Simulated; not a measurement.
# WBr: structure types compared, part 2 of 4

Which of 2 starting structures gives the lowest energy for WBr? Each is relaxed alike.

DFT PBE, scalar-relativistic, plane waves, PAW. The steps go on from the part before.

## Step 3: Coarse relaxation (candidate A)


Changes to input.yaml since step 2:

```diff
@@ -23 +23,6 @@
   eigenvalues: true
+relax:
+  adjacent_minimum: "off"
+  f_tol: 0.04
+  max_steps: 70
+  cell: { stress_tol: 0.4 }
```

On the command line:

```console
$ dft run input.yaml --threads 1 --pin off --max-ram 2560MiB --backend cpu --events-out ev --progress --plain --runs-dir out
```

Output:

```text
Warning: RAYON_NUM_THREADS=1 ignored (pool sized by the plan → 1); use --threads N
Engine: dft, x86_64-unknown-linux-gnu
Pseudopotentials: kind: paw
Pseudopotential: W, paw, valence charge 14, recommended cutoff 420 eV (normal), W.paw
Pseudopotential: Br, paw, valence charge 7, recommended cutoff 420 eV (normal), Br.paw
Functional definition: PBE
  parameter kappa = 0.804
  parameter beta = 0.06672455060314922
  exchange = pbe_x(kappa = kappa, mu = beta*pi^2/3)
  correlation = pbe_c(beta = beta)
Crystal: 4 atoms, lattice volume = 84.208 Å³
Basis set: ecut = 420 eV, 1651 PW (Γ), exchange–correlation on 60×60×80 points (8 copies of the dense FFT grid, shifted against one another)
Bands: 26, of which v1, the nominal top of the filled ones, is band 21 counted from 1 (20 counted from 0)
Symmetry: 24 space group operations
Space group: P63/mmc (ITA 194), of the structure as read, at distance tolerance 4.4e-5 Å
k-points: 21 of 144
Non-local potential: W, projectors of the file, l = 0: 3, l = 1: 2, l = 2: 2, l = 3: 1
Non-local potential: Br, projectors of the file, l = 0: 2, l = 1: 2, l = 2: 2
PAW form: soft (Blöchl's): semilocal exchange-correlation on the pseudo side does not see the compensation charge
PAW one-centre angular grid: W, 590 points (default); XC on 64 Gauss nodes
PAW one-centre angular grid: Br, 110 points (default); XC on 64 Gauss nodes
Initial density: superposition of atomic densities (neutral atoms: chi_scale 0, normalization atom), corrected by the library's trained network
Initial wavefunctions: pseudopotential atomic-orbital guess
Functional: x = pbe(κ = 0.804, μ = 0.2195149727645171), c = pbe(β = 0.06672455060314922)
SCF iter   1: F=—  HF=-26328.444761 eV  |F-HF|=—  |Δ(HF+E_count)|=         —  Δρ=7.82e-3  dr2=4.44e-2  ethr=1.77e-3  ⟨swp⟩=6.3  Hψ=2547  notcnv=0
preconditioner: auto → Kerker (q_TF=auto, 2.430 Å⁻¹)  [metal: Δε(μ)=0.018 eV  Ē_g=7.325 eV  σ=0.100 eV  W_gap=0.10  n_scr=22 (ndim 8)  ℏωp=20.6 eV  f_vac=0.000  D(μ)=7.27/eV (n_scr^D=96)]
SCF iter   2: F=—  HF=-26328.440141 eV  |F-HF|=—  |Δ(HF+E_count)|=   4.62e-3  Δρ=4.13e-3  dr2=1.35e-2  ethr=1.06e-4  ⟨swp⟩=1.2  Hψ=724  notcnv=0
SCF iter   3: F=—  HF=-26328.438134 eV  |F-HF|=—  |Δ(HF+E_count)|=   2.01e-3  Δρ=6.38e-4  dr2=3.76e-4  ethr=3.22e-5  ⟨swp⟩=2.0  Hψ=754  notcnv=0
SCF iter   4: F=—  HF=-26328.438125 eV  |F-HF|=—  |Δ(HF+E_count)|=   9.40e-6  Δρ=1.89e-4  dr2=3.05e-5  ethr=8.96e-7  ⟨swp⟩=2.6  Hψ=879  notcnv=0
SCF iter   5: F=—  HF=-26328.438114 eV  |F-HF|=—  |Δ(HF+E_count)|=   1.04e-5  Δρ=6.77e-5  dr2=5.97e-6  ethr=7.27e-8  ⟨swp⟩=2.3  Hψ=752  notcnv=0
SCF iter   6: F=—  HF=-26328.438119 eV  |F-HF|=—  |Δ(HF+E_count)|=   4.79e-6  Δρ=1.70e-5  dr2=1.99e-7  ethr=1.42e-8  ⟨swp⟩=2.0  Hψ=781  notcnv=0
SCF iter   7: F=-26328.438120 eV  HF=-26328.438120 eV  |F-HF|=1.64e-8  |Δ(HF+E_count)|=   2.95e-7  Δρ=3.91e-6  dr2=1.06e-8  ethr=2.38e-10  ⟨swp⟩=6.6  Hψ=2402  notcnv=0
SCF 1 converged in 7 iterations: F = -26328.438120 eV  dr2 = 1.06e-8
relax step   1: F+E_penalty+E_count = -26328.43811952 eV  Δ(F+E_penalty+E_count) = +0.000e0 eV  max|allowed force component| = 5.031e-17 eV/Å  Δτ_max = 0.0000 Å  P = -8.530 GPa  Ω = 84.208 Å³  (7 SCF iters, dr2 threshold 1.00e-7 eV, accepted)
Crystal: 4 atoms, lattice volume = 79.440 Å³
Basis set: ecut = 420 eV, 1567 PW (Γ), exchange–correlation on 60×60×80 points (8 copies of the dense FFT grid, shifted against one another)
Initial density: handed on by an earlier stage of this run
Initial wavefunctions: those handed on with the density
iter 1 solved again at ethr=3.60e-4 eV; its pass at ethr=3.10e-3 eV (dr2=1.51e-1 eV) is discarded
SCF iter   1: F=—  HF=-26328.943869 eV  |F-HF|=—  |Δ(HF+E_count)|=         —  Δρ=9.16e-3  dr2=1.52e-1  ethr=3.60e-4  ⟨swp⟩=1.3  Hψ=3063  notcnv=0
preconditioner: auto → Resta (q_TF=auto, 2.453 Å⁻¹)  ε∞=8.7  [insulator: Δε(μ)=0.123 eV  Ē_g=7.665 eV  σ=0.100 eV  W_gap=0.56  n_scr=22 (ndim 8)  ℏωp=21.2 eV  f_vac=0.000  D(μ)=3.50/eV (n_scr^D=22)  ε∞_Penn≈8.7]
SCF iter   2: F=—  HF=-26328.912247 eV  |F-HF|=—  |Δ(HF+E_count)|=   3.16e-2  Δρ=4.78e-3  dr2=4.16e-2  ethr=3.60e-4  ⟨swp⟩=1.6  Hψ=602  notcnv=0
SCF iter   3: F=—  HF=-26328.900291 eV  |F-HF|=—  |Δ(HF+E_count)|=   1.20e-2  Δρ=8.96e-4  dr2=6.76e-4  ethr=9.90e-5  ⟨swp⟩=2.0  Hψ=771  notcnv=0
SCF iter   4: F=—  HF=-26328.900349 eV  |F-HF|=—  |Δ(HF+E_count)|=   5.81e-5  Δρ=1.96e-4  dr2=3.52e-5  ethr=1.61e-6  ⟨swp⟩=2.4  Hψ=1042  notcnv=0
SCF iter   5: F=—  HF=-26328.900356 eV  |F-HF|=—  |Δ(HF+E_count)|=   6.59e-6  Δρ=5.44e-5  dr2=3.31e-6  ethr=8.38e-8  ⟨swp⟩=2.0  Hψ=815  notcnv=0
SCF iter   6: F=-26328.900360 eV  HF=-26328.900359 eV  |F-HF|=1.78e-7  |Δ(HF+E_count)|=   3.48e-6  Δρ=1.47e-5  dr2=1.59e-7  ethr=9.52e-10  ⟨swp⟩=7.8  Hψ=2601  notcnv=0
SCF 2 converged in 6 iterations: F = -26328.900360 eV  dr2 = 1.59e-7
relax step   2: F+E_penalty+E_count = -26328.90035952 eV  Δ(F+E_penalty+E_count) = -4.622e-1 eV  max|allowed force component| = 8.327e-17 eV/Å  Δτ_max = 0.0000 Å  P = -3.310 GPa  Ω = 79.440 Å³  energy of the carried Pulay correction = +8.114e-4 eV  (6 SCF iters, dr2 threshold 4.00e-7 eV, accepted)
Crystal: 4 atoms, lattice volume = 77.286 Å³
Basis set: ecut = 420 eV, 1505 PW (Γ), exchange–correlation on 60×60×80 points (8 copies of the dense FFT grid, shifted against one another)
iter 1 solved again at ethr=2.44e-4 eV; its pass at ethr=3.10e-3 eV (dr2=1.03e-1 eV) is discarded
SCF iter   1: F=—  HF=-26329.249975 eV  |F-HF|=—  |Δ(HF+E_count)|=         —  Δρ=9.83e-3  dr2=1.03e-1  ethr=2.44e-4  ⟨swp⟩=1.1  Hψ=3283  notcnv=0
preconditioner: auto → Kerker (q_TF=auto, 2.465 Å⁻¹)  [metal: Δε(μ)=0.034 eV  Ē_g=7.949 eV  σ=0.100 eV  W_gap=0.19  n_scr=22 (ndim 8)  ℏωp=21.5 eV  f_vac=0.000  D(μ)=4.52/eV (n_scr^D=40)]
SCF iter   2: F=—  HF=-26329.228343 eV  |F-HF|=—  |Δ(HF+E_count)|=   2.16e-2  Δρ=5.49e-3  dr2=3.66e-2  ethr=2.44e-4  ⟨swp⟩=1.3  Hψ=556  notcnv=0
SCF iter   3: F=—  HF=-26329.216358 eV  |F-HF|=—  |Δ(HF+E_count)|=   1.20e-2  Δρ=9.06e-4  dr2=6.55e-4  ethr=8.71e-5  ⟨swp⟩=2.1  Hψ=794  notcnv=0
SCF iter   4: F=—  HF=-26329.216308 eV  |F-HF|=—  |Δ(HF+E_count)|=   4.98e-5  Δρ=1.96e-4  dr2=3.88e-5  ethr=1.56e-6  ⟨swp⟩=2.5  Hψ=1003  notcnv=0
SCF iter   5: F=—  HF=-26329.216329 eV  |F-HF|=—  |Δ(HF+E_count)|=   2.14e-5  Δρ=5.74e-5  dr2=3.54e-6  ethr=9.24e-8  ⟨swp⟩=2.1  Hψ=816  notcnv=0
SCF iter   6: F=-26329.216332 eV  HF=-26329.216332 eV  |F-HF|=2.91e-7  |Δ(HF+E_count)|=   2.66e-6  Δρ=1.78e-5  dr2=3.01e-7  ethr=9.52e-10  ⟨swp⟩=7.6  Hψ=2687  notcnv=0
SCF 3 converged in 6 iterations: F = -26329.216332 eV  dr2 = 3.01e-7
relax step   3: F+E_penalty+E_count = -26329.21633227 eV  Δ(F+E_penalty+E_count) = -3.160e-1 eV  max|allowed force component| = 3.585e-17 eV/Å  Δτ_max = 0.0000 Å  P = +3.020 GPa  Ω = 77.286 Å³  energy of the carried Pulay correction = +1.216e-3 eV  (6 SCF iters, dr2 threshold 4.00e-7 eV, accepted)
Crystal: 4 atoms, lattice volume = 78.341 Å³
Basis set: ecut = 420 eV, 1499 PW (Γ), exchange–correlation on 60×60×80 points (8 copies of the dense FFT grid, shifted against one another)
iter 1 solved again at ethr=4.72e-4 eV; its pass at ethr=3.10e-3 eV (dr2=1.98e-1 eV) is discarded
SCF iter   1: F=—  HF=-26329.456688 eV  |F-HF|=—  |Δ(HF+E_count)|=         —  Δρ=1.62e-2  dr2=2.00e-1  ethr=4.72e-4  ⟨swp⟩=1.1  Hψ=3334  notcnv=0
preconditioner: auto → Kerker (q_TF=auto, 2.459 Å⁻¹)  [metal: Δε(μ)=0.005 eV  Ē_g=7.966 eV  σ=0.100 eV  W_gap=0.03  n_scr=20 (ndim 8)  ℏωp=21.4 eV  f_vac=0.001  D(μ)=7.07/eV (n_scr^D=84)]
SCF iter   2: F=—  HF=-26329.414631 eV  |F-HF|=—  |Δ(HF+E_count)|=   4.21e-2  Δρ=8.61e-3  dr2=6.36e-2  ethr=4.72e-4  ⟨swp⟩=1.1  Hψ=550  notcnv=0
SCF iter   3: F=—  HF=-26329.395965 eV  |F-HF|=—  |Δ(HF+E_count)|=   1.87e-2  Δρ=1.09e-3  dr2=6.41e-4  ethr=1.52e-4  ⟨swp⟩=2.1  Hψ=803  notcnv=0
SCF iter   4: F=—  HF=-26329.395997 eV  |F-HF|=—  |Δ(HF+E_count)|=   3.23e-5  Δρ=2.82e-4  dr2=1.04e-4  ethr=1.53e-6  ⟨swp⟩=2.6  Hψ=1186  notcnv=0
SCF iter   5: F=—  HF=-26329.395999 eV  |F-HF|=—  |Δ(HF+E_count)|=   2.01e-6  Δρ=7.03e-5  dr2=3.01e-6  ethr=2.48e-7  ⟨swp⟩=2.5  Hψ=828  notcnv=0
SCF iter   6: F=-26329.396001 eV  HF=-26329.396001 eV  |F-HF|=1.33e-7  |Δ(HF+E_count)|=   1.70e-6  Δρ=1.44e-5  dr2=1.50e-7  ethr=9.52e-10  ⟨swp⟩=8.0  Hψ=2668  notcnv=0
SCF 4 converged in 6 iterations: F = -26329.396001 eV  dr2 = 1.50e-7
relax step   4: F+E_penalty+E_count = -26329.39600071 eV  Δ(F+E_penalty+E_count) = -1.797e-1 eV  max|allowed force component| = 5.204e-17 eV/Å  Δτ_max = 0.0000 Å  P = +7.365 GPa  Ω = 78.341 Å³  energy of the carried Pulay correction = +1.083e-3 eV  (6 SCF iters, dr2 threshold 4.00e-7 eV, accepted)
Crystal: 4 atoms, lattice volume = 81.578 Å³
Basis set: ecut = 420 eV, 1595 PW (Γ), exchange–correlation on 60×60×80 points (8 copies of the dense FFT grid, shifted against one another)
iter 1 solved again at ethr=1.25e-4 eV; its pass at ethr=3.10e-3 eV (dr2=5.27e-2 eV) is discarded
SCF iter   1: F=—  HF=-26329.508674 eV  |F-HF|=—  |Δ(HF+E_count)|=         —  Δρ=5.39e-3  dr2=5.13e-2  ethr=1.25e-4  ⟨swp⟩=1.0  Hψ=2834  notcnv=0
preconditioner: auto → Kerker (q_TF=auto, 2.443 Å⁻¹)  [metal: Δε(μ)=0.013 eV  Ē_g=7.831 eV  σ=0.100 eV  W_gap=0.07  n_scr=20 (ndim 8)  ℏωp=21.0 eV  f_vac=0.003  D(μ)=7.26/eV (n_scr^D=84)]
SCF iter   2: F=—  HF=-26329.500449 eV  |F-HF|=—  |Δ(HF+E_count)|=   8.23e-3  Δρ=2.94e-3  dr2=1.65e-2  ethr=1.22e-4  ⟨swp⟩=1.1  Hψ=548  notcnv=0
SCF iter   3: F=—  HF=-26329.496330 eV  |F-HF|=—  |Δ(HF+E_count)|=   4.12e-3  Δρ=5.09e-4  dr2=3.53e-4  ethr=3.93e-5  ⟨swp⟩=2.0  Hψ=769  notcnv=0
SCF iter   4: F=—  HF=-26329.496347 eV  |F-HF|=—  |Δ(HF+E_count)|=   1.61e-5  Δρ=1.27e-4  dr2=1.83e-5  ethr=8.40e-7  ⟨swp⟩=2.0  Hψ=790  notcnv=0
SCF iter   5: F=—  HF=-26329.496364 eV  |F-HF|=—  |Δ(HF+E_count)|=   1.72e-5  Δρ=3.88e-5  dr2=1.83e-6  ethr=4.36e-8  ⟨swp⟩=2.0  Hψ=799  notcnv=0
SCF iter   6: F=-26329.496366 eV  HF=-26329.496366 eV  |F-HF|=8.87e-8  |Δ(HF+E_count)|=   2.33e-6  Δρ=9.81e-6  dr2=8.39e-8  ethr=9.52e-10  ⟨swp⟩=7.4  Hψ=2534  notcnv=0
SCF 5 converged in 6 iterations: F = -26329.496366 eV  dr2 = 8.39e-8
relax step   5: F+E_penalty+E_count = -26329.49636613 eV  Δ(F+E_penalty+E_count) = -1.004e-1 eV  max|allowed force component| = 4.626e-17 eV/Å  Δτ_max = 0.0000 Å  P = +3.195 GPa  Ω = 81.578 Å³  energy of the carried Pulay correction = +5.475e-4 eV  (6 SCF iters, dr2 threshold 4.00e-7 eV, accepted)
Crystal: 4 atoms, lattice volume = 86.237 Å³
Basis set: ecut = 420 eV, 1691 PW (Γ), exchange–correlation on 60×60×80 points (8 copies of the dense FFT grid, shifted against one another)
iter 1 solved again at ethr=3.49e-4 eV; its pass at ethr=3.10e-3 eV (dr2=1.47e-1 eV) is discarded
SCF iter   1: F=—  HF=-26329.561332 eV  |F-HF|=—  |Δ(HF+E_count)|=         —  Δρ=8.84e-3  dr2=1.46e-1  ethr=3.49e-4  ⟨swp⟩=1.0  Hψ=2941  notcnv=0
preconditioner: auto → Kerker (q_TF=auto, 2.420 Å⁻¹)  [metal: Δε(μ)=0.033 eV  Ē_g=7.579 eV  σ=0.100 eV  W_gap=0.18  n_scr=20 (ndim 8)  ℏωp=20.4 eV  f_vac=0.007  D(μ)=6.84/eV (n_scr^D=84)]
SCF iter   2: F=—  HF=-26329.538078 eV  |F-HF|=—  |Δ(HF+E_count)|=   2.33e-2  Δρ=4.66e-3  dr2=4.53e-2  ethr=3.47e-4  ⟨swp⟩=1.0  Hψ=546  notcnv=0
SCF iter   3: F=—  HF=-26329.527748 eV  |F-HF|=—  |Δ(HF+E_count)|=   1.03e-2  Δρ=8.26e-4  dr2=7.88e-4  ethr=1.08e-4  ⟨swp⟩=2.0  Hψ=751  notcnv=0
SCF iter   4: F=—  HF=-26329.527776 eV  |F-HF|=—  |Δ(HF+E_count)|=   2.85e-5  Δρ=1.95e-4  dr2=5.95e-5  ethr=1.88e-6  ⟨swp⟩=2.6  Hψ=962  notcnv=0
SCF iter   5: F=—  HF=-26329.527818 eV  |F-HF|=—  |Δ(HF+E_count)|=   4.17e-5  Δρ=6.48e-5  dr2=5.88e-6  ethr=1.42e-7  ⟨swp⟩=2.0  Hψ=781  notcnv=0
SCF iter   6: F=—  HF=-26329.527825 eV  |F-HF|=—  |Δ(HF+E_count)|=   7.18e-6  Δρ=2.10e-5  dr2=4.52e-7  ethr=1.40e-8  ⟨swp⟩=2.0  Hψ=806  notcnv=0
SCF iter   7: F=-26329.527826 eV  HF=-26329.527826 eV  |F-HF|=1.14e-8  |Δ(HF+E_count)|=   5.97e-7  Δρ=4.87e-6  dr2=2.01e-8  ethr=9.52e-10  ⟨swp⟩=7.0  Hψ=2394  notcnv=0
SCF 6 converged in 7 iterations: F = -26329.527826 eV  dr2 = 2.01e-8
relax step   6: F+E_penalty+E_count = -26329.52782597 eV  Δ(F+E_penalty+E_count) = -3.146e-2 eV  max|allowed force component| = 1.561e-17 eV/Å  Δτ_max = 0.0000 Å  P = -0.640 GPa  Ω = 86.237 Å³  energy of the carried Pulay correction = -1.813e-4 eV  (7 SCF iters, dr2 threshold 4.00e-7 eV, accepted)
Crystal: 4 atoms, lattice volume = 85.375 Å³
Basis set: ecut = 420 eV, 1655 PW (Γ), exchange–correlation on 60×60×80 points (8 copies of the dense FFT grid, shifted against one another)
iter 1 solved again at ethr=1.35e-5 eV; its pass at ethr=3.10e-3 eV (dr2=5.65e-3 eV) is discarded
SCF iter   1: F=—  HF=-26329.530969 eV  |F-HF|=—  |Δ(HF+E_count)|=         —  Δρ=1.66e-3  dr2=5.41e-3  ethr=1.35e-5  ⟨swp⟩=2.2  Hψ=2736  notcnv=0
preconditioner: auto → Kerker (q_TF=auto, 2.424 Å⁻¹)  [metal: Δε(μ)=0.016 eV  Ē_g=7.490 eV  σ=0.100 eV  W_gap=0.09  n_scr=20 (ndim 8)  ℏωp=20.5 eV  f_vac=0.003  D(μ)=6.59/eV (n_scr^D=70)]
SCF iter   2: F=—  HF=-26329.530122 eV  |F-HF|=—  |Δ(HF+E_count)|=   8.47e-4  Δρ=8.46e-4  dr2=1.59e-3  ethr=1.29e-5  ⟨swp⟩=1.1  Hψ=575  notcnv=0
SCF iter   3: F=—  HF=-26329.529717 eV  |F-HF|=—  |Δ(HF+E_count)|=   4.05e-4  Δρ=1.68e-4  dr2=5.49e-5  ethr=3.79e-6  ⟨swp⟩=2.0  Hψ=720  notcnv=0
SCF iter   4: F=—  HF=-26329.529722 eV  |F-HF|=—  |Δ(HF+E_count)|=   4.12e-6  Δρ=4.78e-5  dr2=2.06e-6  ethr=1.31e-7  ⟨swp⟩=2.0  Hψ=775  notcnv=0
iter 5 did not close the SCF: its close was put off for the readings that it lacked (scf_convergence_deferred on its scf_iter line)
SCF iter   5: F=-26329.529723 eV  HF=-26329.529723 eV  |F-HF|=2.20e-7  |Δ(HF+E_count)|=   1.19e-6  Δρ=1.26e-5  dr2=1.99e-7  ethr=4.90e-9  ⟨swp⟩=2.0  Hψ=798  notcnv=0
SCF iter   6: F=-26329.529723 eV  HF=-26329.529723 eV  |F-HF|=2.09e-8  |Δ(HF+E_count)|=   2.45e-7  Δρ=4.20e-6  dr2=2.23e-8  ethr=4.73e-10  ⟨swp⟩=3.4  Hψ=2174  notcnv=0
SCF 7 converged in 6 iterations: F = -26329.529723 eV  dr2 = 2.23e-8
relax step   7: F+E_penalty+E_count = -26329.52972296 eV  Δ(F+E_penalty+E_count) = -1.897e-3 eV  max|allowed force component| = 1.850e-17 eV/Å  Δτ_max = 0.0000 Å  P = -0.033 GPa  Ω = 85.375 Å³  energy of the carried Pulay correction = -4.927e-5 eV  (6 SCF iters, dr2 threshold 4.00e-7 eV, accepted)
Basis set: ecut = 420 eV, 1655 PW (Γ), exchange–correlation on 60×60×72 points (8 copies of the dense FFT grid, shifted against one another)
Initial wavefunctions: pseudopotential atomic-orbital guess (no wavefunctions were taken with the density)
iter 1 solved again at ethr=5.97e-8 eV; its pass at ethr=3.10e-3 eV (dr2=2.51e-5 eV) is discarded
SCF iter   1: F=—  HF=-26329.530424 eV  |F-HF|=—  |Δ(HF+E_count)|=         —  Δρ=2.55e-4  dr2=3.68e-6  ethr=5.97e-8  ⟨swp⟩=4.1  Hψ=4388  notcnv=0
preconditioner: auto → Kerker (q_TF=auto, 2.424 Å⁻¹)  [metal: Δε(μ)=0.016 eV  Ē_g=7.528 eV  σ=0.100 eV  W_gap=0.09  n_scr=20 (ndim 8)  ℏωp=20.5 eV  f_vac=0.004  D(μ)=6.73/eV (n_scr^D=72)]
SCF iter   2: F=—  HF=-26329.530614 eV  |F-HF|=—  |Δ(HF+E_count)|=   1.90e-4  Δρ=1.32e-4  dr2=9.86e-7  ethr=8.75e-9  ⟨swp⟩=1.8  Hψ=698  notcnv=0
SCF iter   3: F=—  HF=-26329.530683 eV  |F-HF|=—  |Δ(HF+E_count)|=   6.95e-5  Δρ=4.09e-6  dr2=3.85e-9  ethr=2.35e-9  ⟨swp⟩=2.1  Hψ=815  notcnv=0
iter 4 did not close the SCF: its close was put off for the readings that it lacked (scf_convergence_deferred on its scf_iter line)
SCF iter   4: F=-26329.530683 eV  HF=-26329.530683 eV  |F-HF|=2.39e-9  |Δ(HF+E_count)|=   6.08e-9  Δρ=1.01e-6  dr2=7.58e-10  ethr=9.18e-12  ⟨swp⟩=2.0  Hψ=904  notcnv=0
iter 5 did not close the SCF: its close was put off for the readings that it lacked (scf_convergence_deferred on its scf_iter line)
SCF iter   5: F=-26329.530683 eV  HF=-26329.530683 eV  |F-HF|=1.20e-10  |Δ(HF+E_count)|=   2.44e-9  Δρ=2.77e-7  dr2=9.17e-11  ethr=1.80e-12  ⟨swp⟩=2.0  Hψ=779  notcnv=0
SCF iter   6: F=-26329.530683 eV  HF=-26329.530683 eV  |F-HF|=3.64e-12  |Δ(HF+E_count)|=  1.31e-10  Δρ=6.55e-8  dr2=4.15e-12  ethr=1.00e-12  ⟨swp⟩=2.1  Hψ=1681  notcnv=0
SCF 8 converged in 6 iterations: F = -26329.530683 eV  dr2 = 4.15e-12
relax step   8: F+E_penalty+E_count = -26329.53068328 eV  Δ(F+E_penalty+E_count) = -9.603e-4 eV  max|allowed force component| = 1.850e-17 eV/Å  Δτ_max = 0.0000 Å  P = -0.016 GPa  Ω = 85.375 Å³  stress off target by 2.13e-2 GPa  SCF on the basis re-selected at this cell (its energy is not comparable with the rows above)  (6 SCF iters)
basis re-selected at this cell: Δ(F+E_penalty+E_count) = -9.603e-4 eV, ΔP = +0.018 GPa vs the last step (what re-selecting the basis moved, of the pressure what is left beyond the Pulay correction that the steps carried, after the strain that the cell walked since its last selection, with what the two solves' SCF thresholds leave and, on support functions, any second-order correction that the steps lacked; it is no measure of the basis error at this ecutwfc). The dense FFT grid was sized anew with the basis: this SCF ran on 30×30×36 points, the steps before it on 30×30×40, so part of this shift can come from that change (see relax.cell in the input reference). This SCF's stress stands 2.13e-2 GPa from its target on what of the cell is left free (relax.cell.stress_tol is 4.00e-1 GPa) and its largest allowed force component is 1.85e-17 eV/Å (relax.f_tol is 4.00e-2 eV/Å): within both
SCF converged after 6 iterations
Free energy (F): -26329.530683 eV
Harris-Foulkes:  -26329.530683 eV  (|F-HF|=3.64e-12)
Internal energy: -26329.497036 eV  (E = F + TS)
E sigma→0 (E₀):  -26329.513859 eV
Entropy (-TS):   -0.033648 eV (-8.412 meV/atom)
Fermi energy:    13.077349 eV
--- Per-component energies (eV) ---
  E_band       = -368.526591
  E_kinetic    = 1166.742756
  E_local      = -2566.731625  (includes V_loc(G=0)·N_el)
  E_nonlocal   = 149.419825
  E_hartree    = 918.483820
  E_xc         = -1056.719015
  E_vxc        = -677.516026  (∫ρ·V_xc dr)
  E_paw        = -21621.930852  (= ΣΔE_a)
  E_vpaw       = -277.408953  (= ΣTr[D̂ρ^β])
  E_aug_tail   = -0.000122  (compensation charges beyond the density's cutoff)
  E_ewald      = -3318.761822
  E_smearing   = -0.033648  (= −TS)
  E_closure    = 0.000000  (closes the sum)
  Σ components = -26329.530683   (vs F -26329.530683, Δ=0.00e0)
--- Forces (eV/Å), atoms counted from 1 ---
  atom   1  W      0.00000000    -0.00000000    -0.00000000
  atom   2  W      0.00000000     0.00000000     0.00000000
  atom   3  Br    -0.00000000    -0.00000000     0.00000000
  atom   4  Br     0.00000000     0.00000000    -0.00000000
  max |Σ_I F_I| component: 6.94e-18 eV/Å
--- Stress (GPa, compression-positive) ---
       -0.013256       0.000000      -0.000000
       -0.000000      -0.013256       0.000000
       -0.000000       0.000000      -0.021264
  P = ⅓ Tr σ = -0.0159 GPa (-0.159 kbar)
--- Band table (eV; the first three rows and the last of 21) ---
  k-point 0: bands = ["-60.9669", "-60.7986", "-26.0104", "-25.3944", "-25.3944", "-25.1643", "-25.1643", "-24.1339", "-5.2578", "-4.1202", "5.4544", "5.7236", "5.7236", "7.9967", "7.9967", "8.3744", "9.1106", "10.1010", "10.1010", "12.1715", "12.4819", "12.4819", "14.4617", "15.5599", "15.5599", "16.5385"]
  k-point 1: bands = ["-60.9425", "-60.8235", "-25.7581", "-25.3614", "-25.3614", "-25.1987", "-25.1987", "-24.4344", "-5.1045", "-4.3037", "5.7921", "5.9773", "5.9773", "7.5351", "7.5351", "8.1048", "9.4895", "10.5766", "10.5766", "12.7070", "12.7070", "13.3462", "14.4333", "14.8583", "14.8583", "15.2928"]
  k-point 2: bands = ["-60.8833", "-60.8833", "-25.2808", "-25.2808", "-25.2808", "-25.2808", "-25.1201", "-25.1201", "-4.7190", "-4.7190", "6.6660", "6.6660", "6.6660", "6.6660", "6.7417", "6.7417", "11.8421", "11.8421", "11.8421", "11.8421", "12.2626", "12.2626", "14.6383", "14.6383", "14.6383", "14.6383"]
  k-point 20: bands = ["-60.8832", "-60.8832", "-25.2871", "-25.2871", "-25.2858", "-25.2858", "-25.1185", "-25.1185", "-4.5584", "-4.5584", "5.6312", "5.6312", "6.0687", "6.0687", "7.7638", "7.7638", "12.3577", "12.3577", "12.6821", "12.6821", "13.0905", "13.0905", "13.3117", "13.3117", "14.8315", "14.8315"]
--- Relaxed structure (7 steps of the walk, 7 accepted, 1 SCFs on fresh bases) ---
  F+E_penalty+E_count = -26329.53068328 eV   max|allowed force component| = 1.850e-17 eV/Å   (the final SCF, on the basis selected at the relaxed cell)
  cell:  # Å, volume = 85.3746 Å³
    - [4.434130708468649, 1.0299661653259314e-33, 1.794029622037855e-34]
    - [-2.2170653542343244, 3.8400698372345405, -8.970148110189275e-35]
    - [-2.5628996749710767e-34, 0.0, 5.013964037521594]
  atoms:
    - { symbol: W, position: [-8.220933901641298e-34, 1.6595534711309952e-35, 5.503183541017655e-36] }
    - { symbol: W, position: [-4.369534427995771e-34, -5.432555379856174e-35, 0.5] }
    - { symbol: Br, position: [0.3333333333333333, 0.6666666666666666, 0.25] }
    - { symbol: Br, position: [0.6666666666666666, 0.3333333333333333, 0.7500000000000001] }
```

Run time: 12 s. Hardware: 1 thread of Intel Xeon 6975P-C (Granite Rapids), shared host; peak memory 0.39 GiB.

Relaxation path:

```
step  E - E(step 1) (eV/cell)  largest force component (eV/Å)  pressure (GPa)  volume (Å³)
   1                   0.0000                          0.0000           -8.53        84.21
   2                  -0.4622                          0.0000           -3.31        79.44
   3                  -0.7782                          0.0000            3.02        77.29
   4                  -0.9579                          0.0000            7.36        78.34
   5                  -1.0582                          0.0000            3.19        81.58
   6                  -1.0897                          0.0000           -0.64        86.24
   7                  -1.0916                          0.0000           -0.03        85.37
   8                  -1.0926                          0.0000           -0.02        85.37
```

Step 1 is the start. Step 8 repeats the geometry before it on a plane-wave basis chosen anew for that cell, so its energy need not be comparable with the rows above.

|  | before | after | change |
| --- | --- | --- | --- |
| a (Å) | 4.083 | 4.434 | +8.6 % |
| b (Å) | 4.083 | 4.434 | +8.6 % |
| c (Å) | 5.833 | 5.014 | -14.0 % |
| volume (Å³/atom) | 21.05 | 21.34 | +1.4 % |
| shortest distance (Å) | 2.772 | 2.507 | -9.6 % |
| space group (0.01 Å) | P6_3/mmc | P6_3/mmc | same |

The run keeps the 24 symmetry operations of the start, so it could not have lowered the symmetry.

(Continued in part 3 of 4.)
